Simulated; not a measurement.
# CoCl2: the cost of one run

Method: DFT PBE without U, plane waves, PAW.

The COD entry's cell or inner coordinates are ideal or old and differ from later refinements, so a difference from it is no clean test against experiment.

### Step 1. The starting structure

The structure is trigonal, space group R-3m (No. 166). The conventional cell has a = 3.544 Å, b = 3.544 Å, c = 17.430 Å, α = 90.00°, β = 90.00°, γ = 120.00°. Around Co (site symmetry -3m) lie 6 Cl at 2.51 Å. Cl (site symmetry 3m) is surrounded by 3 Co at 2.51 Å.

Coordinates:

```xyz
3
Lattice="1.7720 1.0231 5.8100 -1.7720 1.0231 5.8100 0.0000 -2.0461 5.8100" Properties=species:S:1:pos:R:3 pbc="T T T"
Co    0.0000    0.0000    0.0000
Cl    0.0000    0.0000    4.3575
Cl    0.0000    0.0000   13.0725
```

An earlier series on this cell reached its lowest free state from «ferromagnetic start, free, default search», perhaps among other starts.

### Step 2. Spin-orbit coupling, direction held

input.yaml

```yaml
crystal:
  lattice:
    - [1.77199906, 1.02306413, 5.80999978]
    - [-1.77199906, 1.02306413, 5.80999978]
    - [0.0, -2.04612827, 5.80999978]
  atoms:
    - { symbol: Co, position: [0.0, 0.0, 0.0], spin: 3.0, spin_axis: [0.0, 0.0, 1.0] }
    - { symbol: Cl, position: [0.25, 0.25, 0.25] }
    - { symbol: Cl, position: [0.75, 0.75, 0.75] }
basis:
  ecutwfc: 420
  ecutrho_ratio: 4
kpoints:
  mp_grid: { grid: [6, 6, 6] }
hamiltonian:
  xc: pbe
scf:
  occupations: { method: gaussian, width: 0.05 }
  lower_state_search: "off"
  max_iter: 150
output:
  forces: true
  stress: true
  eigenvalues: true
  populations: true
  hubbard: { sites: [{ site: 0, l: d }] }
magnetization:
  noncollinear: true
  spin_orbit: true
  spin_locking: { lock_directions: true }
```

The lock stays on to the end, so the result is a constrained state. This run includes spin–orbit coupling.

Run with:

```bash
> dft run input.yaml --threads 2 --pin off --max-ram 3072MiB --backend cpu --events-out ev --progress --plain --runs-dir out
```

**Question.** How long does this run take on 2 threads of Arm Neoverse V1, shared host, and how much memory does it need?

About 27 s, with a peak of 0.54 GiB.
